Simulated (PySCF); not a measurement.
# LiI: NMR shieldings, spin-spin couplings, relativistic core levels

Wanted: NMR shieldings, spin-spin couplings, relativistic core levels for LiI (`[Li][I]`).

Programs: PySCF 2.14.0, with routines of our own; each step states its level. All values are computed. Atoms count from 0.

## Step 1: The starting structure

2 atoms, charge 0, multiplicity 1; geometry from: GFN2-xTB.

## Step 2: Relaxing the molecule at PBE0-D3(BJ)/def2-SVP

Job settings and geometry (Å):

```
{"job": {"xc": "PBE0", "basis": "def2-SVP", "d3": "d3bj", "grid": 1, "maxiter": 30, "shake": 0.01, "kind": "geom"}, "charge": 0, "multiplicity": 1}
Li     1.274170    -0.028460     0.001350
I     -1.256680    -0.000360    -0.013480
```

Launch:

```sh
OMP_NUM_THREADS=1 python heavy_run.py task.json out
```

This one command runs all jobs of the session in turn.

Output:

```text
step   0  E = -305.27875996  max force = 0.013740
step   1  E = -305.28077480  max force = 0.000137
step   2  E = -305.28077429  max force = 0.000040
optimisation converged
```

Wall time 1.2 s (1 thread of AMD EPYC 9R45, shared host); peak memory 0.25 GiB.

Along the way:

| step | energy from step 0 (eV) | largest force component (eV/Å) |
| --- | --- | --- |
| 0 | 0.0000 | 0.7065 |
| 1 | -0.0548 | 0.0070 |
| 2 | -0.0548 | 0.0021 |

The bond:

| bond | before (Å) | after (Å) | change (Å) |
| --- | --- | --- | --- |
| Li0–I1 | 2.531 | 2.384 | -0.147 |

The end geometry stands in the next job.

| at the end point | value |
| --- | --- |
| point group (found at 0.08 Å tolerance) | Cinfv |
| rotational constants (GHz, main isotopes) | 13.373, 13.373 |
| dipole moment (D) | 7.31 |

## Step 3: NMR shieldings: PBE/pcJ-1 I:dyall-v2z, spin–orbit

Job settings and geometry (Å):

```
{"job": {"kind": "hnmr", "xc": "PBE", "basis": {"default": "pcJ-1", "I": "dyall-v2z"}, "rel": "so"}, "charge": 0, "multiplicity": 1}
Li     1.200732    -0.027656     0.000896
I     -1.183242    -0.001164    -0.013026
```

Method: PBE/pcJ-1 I:dyall-v2z GIAO NMR shielding, X2C with spin-orbit coupling, screened-nuclear two-electron part, Gaussian nuclei, gas phase.

Output:

```text
spin-free SCF
coarse grid: 13112 points
cycle   1  E = -7122.7935554954  dE = -2.816e-01  |g| = 3.522e-01  |ddm| = 1.014e+00
cycle   2  E = -7122.7634360877  dE =  3.012e-02  |g| = 4.926e-01  |ddm| = 1.246e+00
cycle   3  E = -7122.8209746235  dE = -5.754e-02  |g| = 7.442e-02  |ddm| = 7.282e-01
cycle   4  E = -7122.8216561233  dE = -6.815e-04  |g| = 2.634e-02  |ddm| = 9.210e-02
cycle   5  E = -7122.8218128749  dE = -1.568e-04  |g| = 9.139e-03  |ddm| = 3.900e-02
cycle   6  E = -7122.8218487313  dE = -3.586e-05  |g| = 4.050e-04  |ddm| = 1.599e-02
cycle   7  E = -7122.8218487645  dE = -3.326e-08  |g| = 1.241e-04  |ddm| = 8.401e-04
final grid: 24896 points
cycle   8  E = -7122.8227865618  dE = -6.817e-06  |g| = 6.124e-03  |ddm| = 1.107e-03
cycle   9  E = -7122.8227865436  dE =  1.817e-08  |g| = 4.147e-04  |ddm| = 8.746e-04
cycle  10  E = -7122.8227865056  dE =  3.799e-08  |g| = 6.276e-04  |ddm| = 1.247e-03
cycle  11  E = -7122.8227865776  dE = -7.198e-08  |g| = 1.169e-05  |ddm| = 7.132e-04
cycle  12  E = -7122.8227865777  dE = -5.457e-11  |g| = 7.141e-07  |ddm| = 2.138e-05
converged SCF energy = -7122.8227865777
two-component SCF
cycle   1  E = -7121.8890508055  dE = -7.122e+03  |FDS-SDF| = 1.220e+02
cycle   2  E = -7124.0597295145  dE = -2.171e+00  |FDS-SDF| = 8.158e-02
cycle   3  E = -7124.0597361581  dE = -6.644e-06  |FDS-SDF| = 1.743e-02
cycle   4  E = -7124.0597382051  dE = -2.047e-06  |FDS-SDF| = 8.943e-03
cycle   5  E = -7124.0597413326  dE = -3.127e-06  |FDS-SDF| = 1.417e-03
cycle   6  E = -7124.0597415866  dE = -2.540e-07  |FDS-SDF| = 2.919e-04
cycle   7  E = -7124.0597416201  dE = -3.348e-08  |FDS-SDF| = 3.997e-05
cycle   8  E = -7124.0597416206  dE = -4.893e-10  |FDS-SDF| = 5.347e-06
converged, E = -7124.0597416206

Field gradients (au) and densities at the nuclei (bohr^-3)
atom        Vxx        Vyy        Vzz        centre      nuclear mean
  0 Li     0.0086     0.0086    -0.0172         13.838         13.838
  1 I     -0.8390    -0.8391     1.6782     246305.329     238485.362
without picture change
  1 I                            1.8025                    538523.726

Core orbital energies (eV)
atom   shell        mean    spread
  1 I  1s       -32913.039   0.000
  1 I  2s        -5083.129   0.000
  1 I  3s        -1023.978   0.000
  1 I  4s         -177.576   0.000
  1 I  5s          -15.240   0.000
  1 I  2p1/2     -4768.127   0.000
  1 I  2p3/2     -4471.169   0.006
  1 I  3p1/2      -894.055   0.000
  1 I  3p3/2      -837.983   0.017
  1 I  4p1/2      -132.256   0.000
  1 I  4p3/2      -121.322   0.063
  1 I  3d3/2      -609.336   0.015
  1 I  3d5/2      -597.701   0.019
  1 I  4d3/2       -48.563   0.081
  1 I  4d5/2       -46.856   0.108

Shielding tensors (ppm)
atom      isotropic    diamagn.    paramagn.     s11        s22        s33       span
  0 Li       79.81       99.67      -19.86      65.25      65.25     108.94      43.69
  1 I      6442.27     5088.57     1353.70    6289.45    6289.45    6747.91     458.47
```

It took 5 s on 1 thread of AMD EPYC 9R45, shared host; peak memory 0.48 GiB.

From this job:

| quantity | value |
| --- | --- |
| energy from spin-orbit coupling | -1.2370 Eh |

## Step 4: Spin-spin couplings: PBE/pcJ-1 I:dyall-v2z, spin–orbit

Job settings and geometry (Å):

```
{"job": {"kind": "hj", "xc": "PBE", "basis": {"default": "pcJ-1", "I": "dyall-v2z"}, "rel": "so", "atoms": [1]}, "charge": 0, "multiplicity": 1}
Li     1.200732    -0.027656     0.000896
I     -1.183242    -0.001164    -0.013026
```

Level: PBE/pcJ-1 I:dyall-v2z indirect spin-spin coupling, X2C with spin-orbit coupling, screened-nuclear two-electron part, Gaussian nuclei, gas phase.

Output:

```text
spin-free SCF
coarse grid: 13112 points
cycle   1  E = -7122.7935554954  dE = -2.816e-01  |g| = 3.522e-01  |ddm| = 1.014e+00
cycle   2  E = -7122.7634360877  dE =  3.012e-02  |g| = 4.926e-01  |ddm| = 1.246e+00
cycle   3  E = -7122.8209746235  dE = -5.754e-02  |g| = 7.442e-02  |ddm| = 7.282e-01
cycle   4  E = -7122.8216561233  dE = -6.815e-04  |g| = 2.634e-02  |ddm| = 9.210e-02
cycle   5  E = -7122.8218128749  dE = -1.568e-04  |g| = 9.139e-03  |ddm| = 3.900e-02
cycle   6  E = -7122.8218487313  dE = -3.586e-05  |g| = 4.050e-04  |ddm| = 1.599e-02
cycle   7  E = -7122.8218487645  dE = -3.326e-08  |g| = 1.241e-04  |ddm| = 8.401e-04
final grid: 24896 points
cycle   8  E = -7122.8227865618  dE = -6.817e-06  |g| = 6.124e-03  |ddm| = 1.107e-03
cycle   9  E = -7122.8227865436  dE =  1.817e-08  |g| = 4.147e-04  |ddm| = 8.746e-04
cycle  10  E = -7122.8227865056  dE =  3.799e-08  |g| = 6.276e-04  |ddm| = 1.247e-03
cycle  11  E = -7122.8227865776  dE = -7.198e-08  |g| = 1.169e-05  |ddm| = 7.132e-04
cycle  12  E = -7122.8227865777  dE = -5.457e-11  |g| = 7.141e-07  |ddm| = 2.138e-05
converged SCF energy = -7122.8227865777
two-component SCF
cycle   1  E = -7121.8890508055  dE = -7.122e+03  |FDS-SDF| = 1.220e+02
cycle   2  E = -7124.0597295145  dE = -2.171e+00  |FDS-SDF| = 8.158e-02
cycle   3  E = -7124.0597361581  dE = -6.644e-06  |FDS-SDF| = 1.743e-02
cycle   4  E = -7124.0597382051  dE = -2.047e-06  |FDS-SDF| = 8.943e-03
cycle   5  E = -7124.0597413326  dE = -3.127e-06  |FDS-SDF| = 1.417e-03
cycle   6  E = -7124.0597415866  dE = -2.540e-07  |FDS-SDF| = 2.919e-04
cycle   7  E = -7124.0597416201  dE = -3.348e-08  |FDS-SDF| = 3.997e-05
cycle   8  E = -7124.0597416206  dE = -4.893e-10  |FDS-SDF| = 5.347e-06
converged, E = -7124.0597416206

Indirect spin-spin couplings
  i        j     bonds      J/Hz   K/1e19 T2/J   anisotropy/Hz
  1 127I    0   7Li   1       16.08       17.09       182.2
```

Wall time 2.2 s (1 thread of AMD EPYC 9R45, shared host); peak memory 0.45 GiB.

In short:

| quantity | value |
| --- | --- |
| energy from spin-orbit coupling | -1.2370 Eh |

## Step 5: Relativistic core levels: PBE/pcJ-1 I:dyall-v2z, spin–orbit

Job settings and geometry (Å):

```
{"job": {"kind": "hxps", "xc": "PBE", "basis": {"default": "pcJ-1", "I": "dyall-v2z"}, "rel": "so", "holes": [[1, "3d"], [1, "4d"]]}, "charge": 0, "multiplicity": 1}
Li     1.200732    -0.027656     0.000896
I     -1.183242    -0.001164    -0.013026
```

Level: PBE/pcJ-1 I:dyall-v2z core ionisation, delta-SCF with one localised hole, X2C with spin-orbit coupling, screened-nuclear two-electron part, Gaussian nuclei, gas phase.

Output:

```text
spin-free SCF
coarse grid: 13112 points
cycle   1  E = -7122.7935554954  dE = -2.816e-01  |g| = 3.522e-01  |ddm| = 1.014e+00
cycle   2  E = -7122.7634360877  dE =  3.012e-02  |g| = 4.926e-01  |ddm| = 1.246e+00
cycle   3  E = -7122.8209746235  dE = -5.754e-02  |g| = 7.442e-02  |ddm| = 7.282e-01
cycle   4  E = -7122.8216561233  dE = -6.815e-04  |g| = 2.634e-02  |ddm| = 9.210e-02
cycle   5  E = -7122.8218128749  dE = -1.568e-04  |g| = 9.139e-03  |ddm| = 3.900e-02
cycle   6  E = -7122.8218487313  dE = -3.586e-05  |g| = 4.050e-04  |ddm| = 1.599e-02
cycle   7  E = -7122.8218487645  dE = -3.326e-08  |g| = 1.241e-04  |ddm| = 8.401e-04
final grid: 24896 points
cycle   8  E = -7122.8227865618  dE = -6.817e-06  |g| = 6.124e-03  |ddm| = 1.107e-03
cycle   9  E = -7122.8227865436  dE =  1.817e-08  |g| = 4.147e-04  |ddm| = 8.746e-04
cycle  10  E = -7122.8227865056  dE =  3.799e-08  |g| = 6.276e-04  |ddm| = 1.247e-03
cycle  11  E = -7122.8227865776  dE = -7.198e-08  |g| = 1.169e-05  |ddm| = 7.132e-04
cycle  12  E = -7122.8227865777  dE = -5.457e-11  |g| = 7.141e-07  |ddm| = 2.138e-05
converged SCF energy = -7122.8227865777
two-component SCF
cycle   1  E = -7121.8890508055  dE = -7.122e+03  |FDS-SDF| = 1.220e+02
cycle   2  E = -7124.0597295145  dE = -2.171e+00  |FDS-SDF| = 8.158e-02
cycle   3  E = -7124.0597361581  dE = -6.644e-06  |FDS-SDF| = 1.743e-02
cycle   4  E = -7124.0597382051  dE = -2.047e-06  |FDS-SDF| = 8.943e-03
cycle   5  E = -7124.0597413326  dE = -3.127e-06  |FDS-SDF| = 1.417e-03
cycle   6  E = -7124.0597415866  dE = -2.540e-07  |FDS-SDF| = 2.919e-04
cycle   7  E = -7124.0597416201  dE = -3.348e-08  |FDS-SDF| = 3.997e-05
cycle   8  E = -7124.0597416206  dE = -4.893e-10  |FDS-SDF| = 5.347e-06
converged, E = -7124.0597416206

Field gradients (au) and densities at the nuclei (bohr^-3)
atom        Vxx        Vyy        Vzz        centre      nuclear mean
  0 Li     0.0086     0.0086    -0.0172         13.838         13.838
  1 I     -0.8390    -0.8391     1.6782     246305.329     238485.362
without picture change
  1 I                            1.8025                    538523.726

Core orbital energies (eV)
atom   shell        mean    spread
  1 I  1s       -32913.039   0.000
  1 I  2s        -5083.129   0.000
  1 I  3s        -1023.978   0.000
  1 I  4s         -177.576   0.000
  1 I  5s          -15.240   0.000
  1 I  2p1/2     -4768.127   0.000
  1 I  2p3/2     -4471.169   0.006
  1 I  3p1/2      -894.055   0.000
  1 I  3p3/2      -837.983   0.017
  1 I  4p1/2      -132.256   0.000
  1 I  4p3/2      -121.322   0.063
  1 I  3d3/2      -609.336   0.015
  1 I  3d5/2      -597.701   0.019
  1 I  4d3/2       -48.563   0.081
  1 I  4d5/2       -46.856   0.108

hole in 3d5/2 of atom 1
cycle   1  E = -7100.5545866079  dE = -7.101e+03  |FDS-SDF| = 4.826e+00
cycle   2  E = -7100.6026202339  dE = -4.803e-02  |FDS-SDF| = 4.142e+00
cycle   3  E = -7101.2521196964  dE = -6.495e-01  |FDS-SDF| = 1.898e-01
cycle   4  E = -7101.2545096159  dE = -2.390e-03  |FDS-SDF| = 6.893e-02
cycle   5  E = -7101.2551489546  dE = -6.393e-04  |FDS-SDF| = 1.454e-02
cycle   6  E = -7101.2552170631  dE = -6.811e-05  |FDS-SDF| = 1.108e-03
cycle   7  E = -7101.2552172993  dE = -2.362e-07  |FDS-SDF| = 3.004e-04
cycle   8  E = -7101.2552173208  dE = -2.154e-08  |FDS-SDF| = 4.521e-06
converged, E = -7101.2552173208
hole in 4d5/2 of atom 1
cycle   1  E = -7121.8574776684  dE = -7.122e+03  |FDS-SDF| = 1.267e+00
cycle   2  E = -7121.8811590211  dE = -2.368e-02  |FDS-SDF| = 1.547e+00
cycle   3  E = -7122.0609587251  dE = -1.798e-01  |FDS-SDF| = 1.373e-01
cycle   4  E = -7122.0647911668  dE = -3.832e-03  |FDS-SDF| = 1.383e-02
cycle   5  E = -7122.0648217178  dE = -3.055e-05  |FDS-SDF| = 3.941e-03
cycle   6  E = -7122.0648262001  dE = -4.482e-06  |FDS-SDF| = 6.760e-04
cycle   7  E = -7122.0648263374  dE = -1.374e-07  |FDS-SDF| = 3.784e-05
cycle   8  E = -7122.0648263378  dE = -4.184e-10  |FDS-SDF| = 2.318e-06
converged, E = -7122.0648263378

Core binding energies (eV)
atom   line    delta-SCF   -orbital   splitting
  1 I  3d5/2     620.537     597.70    11.635
  1 I  4d5/2      54.255      46.86     1.708
```

Wall time 2.7 s (1 thread of AMD EPYC 9R45, shared host); peak memory 0.45 GiB.

Key values:

| quantity | value |
| --- | --- |
| energy from spin-orbit coupling | -1.2370 Eh |

## Step 6: NMR shieldings: PBE/pcJ-1 I:dyall-v2z, non-relativistic

Job settings and geometry (Å):

```
{"job": {"kind": "hnmr", "xc": "PBE", "basis": {"default": "pcJ-1", "I": "dyall-v2z"}, "rel": "nr"}, "charge": 0, "multiplicity": 1}
Li     1.200732    -0.027656     0.000896
I     -1.183242    -0.001164    -0.013026
```

Method: PBE/pcJ-1 I:dyall-v2z GIAO NMR shielding, non-relativistic, Gaussian nuclei, gas phase.

Output:

```text
non-relativistic SCF
coarse grid: 13112 points
cycle   1  E = -6927.2692715404  dE = -2.449e+02  |g| = 9.704e+00  |ddm| = 2.539e+00
cycle   2  E = -6927.4148613702  dE = -1.456e-01  |g| = 2.598e+00  |ddm| = 1.040e+00
cycle   3  E = -6927.4816537680  dE = -6.679e-02  |g| = 1.076e+00  |ddm| = 9.044e-01
cycle   4  E = -6927.5185216223  dE = -3.687e-02  |g| = 2.032e-01  |ddm| = 6.533e-01
cycle   5  E = -6927.5235378053  dE = -5.016e-03  |g| = 3.653e-02  |ddm| = 2.897e-01
cycle   6  E = -6927.5240219081  dE = -4.841e-04  |g| = 7.780e-03  |ddm| = 7.365e-02
cycle   7  E = -6927.5240452543  dE = -2.335e-05  |g| = 1.053e-03  |ddm| = 1.189e-02
cycle   8  E = -6927.5240456286  dE = -3.743e-07  |g| = 5.685e-05  |ddm| = 2.107e-03
final grid: 24896 points
cycle   9  E = -6927.5242479126  dE = -9.565e-08  |g| = 6.234e-04  |ddm| = 9.714e-04
cycle  10  E = -6927.5242479081  dE =  4.488e-09  |g| = 2.181e-04  |ddm| = 4.393e-04
cycle  11  E = -6927.5242479070  dE =  1.031e-09  |g| = 2.308e-04  |ddm| = 5.310e-04
cycle  12  E = -6927.5242479167  dE = -9.711e-09  |g| = 1.586e-06  |ddm| = 2.711e-04
converged SCF energy = -6927.5242479167
check of the scalar solution
cycle   1  E = -6927.5242479167  dE = -6.928e+03  |FDS-SDF| = 1.586e-06
cycle   2  E = -6927.5242479167  dE = -2.728e-12  |FDS-SDF| = 1.697e-06
converged, E = -6927.5242479167

Field gradients (au) and densities at the nuclei (bohr^-3)
atom        Vxx        Vyy        Vzz        centre      nuclear mean
  0 Li     0.0088     0.0088    -0.0176         13.823         13.823
  1 I     -0.6724    -0.6724     1.3448     104153.480     103777.122

Core orbital energies (eV)
atom   shell        mean    spread
  1 I  1s       -31643.467   0.000
  1 I  2s        -4765.078   0.000
  1 I  3s         -957.411   0.000
  1 I  4s         -164.216   0.000
  1 I  5s          -13.993   0.000
  1 I  2p        -4477.784   0.009
  1 I  3p         -836.599   0.022
  1 I  4p         -121.967   0.087
  1 I  3d         -612.065   0.019
  1 I  4d          -50.004   0.112

Shielding tensors (ppm)
atom      isotropic    diamagn.    paramagn.     s11        s22        s33       span
  0 Li       86.54       99.62      -13.08      74.18      74.18     111.25      37.07
  1 I      5187.57     5505.84     -318.27    5027.89    5027.89    5506.92     479.03
```

It took 0.96 s on 1 thread of AMD EPYC 9R45, shared host; peak memory 0.45 GiB.

## Step 7: Spin-spin couplings: PBE/pcJ-1 I:dyall-v2z, non-relativistic

Job settings and geometry (Å):

```
{"job": {"kind": "hj", "xc": "PBE", "basis": {"default": "pcJ-1", "I": "dyall-v2z"}, "rel": "nr", "atoms": [1]}, "charge": 0, "multiplicity": 1}
Li     1.200732    -0.027656     0.000896
I     -1.183242    -0.001164    -0.013026
```

Method: PBE/pcJ-1 I:dyall-v2z indirect spin-spin coupling, non-relativistic, Gaussian nuclei, gas phase.

Output:

```text
non-relativistic SCF
coarse grid: 13112 points
cycle   1  E = -6927.2692715404  dE = -2.449e+02  |g| = 9.704e+00  |ddm| = 2.539e+00
cycle   2  E = -6927.4148613702  dE = -1.456e-01  |g| = 2.598e+00  |ddm| = 1.040e+00
cycle   3  E = -6927.4816537680  dE = -6.679e-02  |g| = 1.076e+00  |ddm| = 9.044e-01
cycle   4  E = -6927.5185216223  dE = -3.687e-02  |g| = 2.032e-01  |ddm| = 6.533e-01
cycle   5  E = -6927.5235378053  dE = -5.016e-03  |g| = 3.653e-02  |ddm| = 2.897e-01
cycle   6  E = -6927.5240219081  dE = -4.841e-04  |g| = 7.780e-03  |ddm| = 7.365e-02
cycle   7  E = -6927.5240452543  dE = -2.335e-05  |g| = 1.053e-03  |ddm| = 1.189e-02
cycle   8  E = -6927.5240456286  dE = -3.743e-07  |g| = 5.685e-05  |ddm| = 2.107e-03
final grid: 24896 points
cycle   9  E = -6927.5242479126  dE = -9.565e-08  |g| = 6.234e-04  |ddm| = 9.714e-04
cycle  10  E = -6927.5242479081  dE =  4.488e-09  |g| = 2.181e-04  |ddm| = 4.393e-04
cycle  11  E = -6927.5242479070  dE =  1.031e-09  |g| = 2.308e-04  |ddm| = 5.310e-04
cycle  12  E = -6927.5242479167  dE = -9.711e-09  |g| = 1.586e-06  |ddm| = 2.711e-04
converged SCF energy = -6927.5242479167
two-component SCF
cycle   1  E = -6927.5242479168  dE = -6.928e+03  |FDS-SDF| = 1.586e-06
cycle   2  E = -6927.5242479167  dE =  1.182e-11  |FDS-SDF| = 1.699e-06
converged, E = -6927.5242479167

Indirect spin-spin couplings
  i        j     bonds      J/Hz   K/1e19 T2/J   anisotropy/Hz
  1 127I    0   7Li   1       25.41       27.02       182.8
```

Wall time 0.99 s (1 thread of AMD EPYC 9R45, shared host); peak memory 0.45 GiB.

## Step 8: NMR shieldings: PBE/pcJ-1 I:dyall-v2z, spin-free

Job settings and geometry (Å):

```
{"job": {"kind": "hnmr", "xc": "PBE", "basis": {"default": "pcJ-1", "I": "dyall-v2z"}, "rel": "sf"}, "charge": 0, "multiplicity": 1}
Li     1.200732    -0.027656     0.000896
I     -1.183242    -0.001164    -0.013026
```

Method: PBE/pcJ-1 I:dyall-v2z GIAO NMR shielding, spin-free X2C, Gaussian nuclei, gas phase.

Output:

```text
spin-free SCF
coarse grid: 13112 points
cycle   1  E = -7122.7935554954  dE = -2.816e-01  |g| = 3.522e-01  |ddm| = 1.014e+00
cycle   2  E = -7122.7634360877  dE =  3.012e-02  |g| = 4.926e-01  |ddm| = 1.246e+00
cycle   3  E = -7122.8209746235  dE = -5.754e-02  |g| = 7.442e-02  |ddm| = 7.282e-01
cycle   4  E = -7122.8216561233  dE = -6.815e-04  |g| = 2.634e-02  |ddm| = 9.210e-02
cycle   5  E = -7122.8218128749  dE = -1.568e-04  |g| = 9.139e-03  |ddm| = 3.900e-02
cycle   6  E = -7122.8218487313  dE = -3.586e-05  |g| = 4.050e-04  |ddm| = 1.599e-02
cycle   7  E = -7122.8218487645  dE = -3.326e-08  |g| = 1.241e-04  |ddm| = 8.401e-04
final grid: 24896 points
cycle   8  E = -7122.8227865618  dE = -6.817e-06  |g| = 6.124e-03  |ddm| = 1.107e-03
cycle   9  E = -7122.8227865436  dE =  1.817e-08  |g| = 4.147e-04  |ddm| = 8.746e-04
cycle  10  E = -7122.8227865056  dE =  3.799e-08  |g| = 6.276e-04  |ddm| = 1.247e-03
cycle  11  E = -7122.8227865776  dE = -7.198e-08  |g| = 1.169e-05  |ddm| = 7.132e-04
cycle  12  E = -7122.8227865777  dE = -5.457e-11  |g| = 7.141e-07  |ddm| = 2.138e-05
converged SCF energy = -7122.8227865777
check of the scalar solution
cycle   1  E = -7122.8227865777  dE = -7.123e+03  |FDS-SDF| = 7.141e-07
cycle   2  E = -7122.8227865776  dE =  8.185e-12  |FDS-SDF| = 8.265e-07
converged, E = -7122.8227865776

Field gradients (au) and densities at the nuclei (bohr^-3)
atom        Vxx        Vyy        Vzz        centre      nuclear mean
  0 Li     0.0088     0.0088    -0.0176         13.837         13.837
  1 I     -0.8366    -0.8366     1.6732     246110.030     238289.930
without picture change
  1 I                            1.8024                    538544.432

Core orbital energies (eV)
atom   shell        mean    spread
  1 I  1s       -32914.898   0.000
  1 I  2s        -5083.526   0.000
  1 I  3s        -1024.083   0.000
  1 I  4s         -177.599   0.000
  1 I  5s          -15.238   0.000
  1 I  2p        -4566.094   0.009
  1 I  3p         -855.962   0.024
  1 I  4p         -124.821   0.093
  1 I  3d         -602.400   0.022
  1 I  4d          -47.543   0.123

Shielding tensors (ppm)
atom      isotropic    diamagn.    paramagn.     s11        s22        s33       span
  0 Li       86.64       99.73      -13.09      74.44      74.44     111.03      36.58
  1 I      5345.93     5561.05     -215.12    5160.46    5160.46    5716.86     556.39
```

Wall time 1.2 s (1 thread of AMD EPYC 9R45, shared host); peak memory 0.45 GiB.

## Step 9: Spin-spin couplings: PBE/pcJ-1 I:dyall-v2z, spin-free

Job settings and geometry (Å):

```
{"job": {"kind": "hj", "xc": "PBE", "basis": {"default": "pcJ-1", "I": "dyall-v2z"}, "rel": "sf", "atoms": [1]}, "charge": 0, "multiplicity": 1}
Li     1.200732    -0.027656     0.000896
I     -1.183242    -0.001164    -0.013026
```

With the program's defaults for keys left out, this is: PBE/pcJ-1 I:dyall-v2z indirect spin-spin coupling, X2C without spin-orbit coupling, Gaussian nuclei, gas phase.

Output:

```text
spin-free SCF
coarse grid: 13112 points
cycle   1  E = -7122.7935554954  dE = -2.816e-01  |g| = 3.522e-01  |ddm| = 1.014e+00
cycle   2  E = -7122.7634360877  dE =  3.012e-02  |g| = 4.926e-01  |ddm| = 1.246e+00
cycle   3  E = -7122.8209746235  dE = -5.754e-02  |g| = 7.442e-02  |ddm| = 7.282e-01
cycle   4  E = -7122.8216561233  dE = -6.815e-04  |g| = 2.634e-02  |ddm| = 9.210e-02
cycle   5  E = -7122.8218128749  dE = -1.568e-04  |g| = 9.139e-03  |ddm| = 3.900e-02
cycle   6  E = -7122.8218487313  dE = -3.586e-05  |g| = 4.050e-04  |ddm| = 1.599e-02
cycle   7  E = -7122.8218487645  dE = -3.326e-08  |g| = 1.241e-04  |ddm| = 8.401e-04
final grid: 24896 points
cycle   8  E = -7122.8227865618  dE = -6.817e-06  |g| = 6.124e-03  |ddm| = 1.107e-03
cycle   9  E = -7122.8227865436  dE =  1.817e-08  |g| = 4.147e-04  |ddm| = 8.746e-04
cycle  10  E = -7122.8227865056  dE =  3.799e-08  |g| = 6.276e-04  |ddm| = 1.247e-03
cycle  11  E = -7122.8227865776  dE = -7.198e-08  |g| = 1.169e-05  |ddm| = 7.132e-04
cycle  12  E = -7122.8227865777  dE = -5.457e-11  |g| = 7.141e-07  |ddm| = 2.138e-05
converged SCF energy = -7122.8227865777
two-component SCF
cycle   1  E = -7122.8227865781  dE = -7.123e+03  |FDS-SDF| = 7.141e-07
cycle   2  E = -7122.8227865781  dE =  2.728e-12  |FDS-SDF| = 8.264e-07
converged, E = -7122.8227865781

Indirect spin-spin couplings
  i        j     bonds      J/Hz   K/1e19 T2/J   anisotropy/Hz
  1 127I    0   7Li   1       -0.71       -0.75       217.3
```

Wall time 1.8 s (1 thread of AMD EPYC 9R45, shared host); peak memory 0.45 GiB.

(Continued in part 2 of 2.)
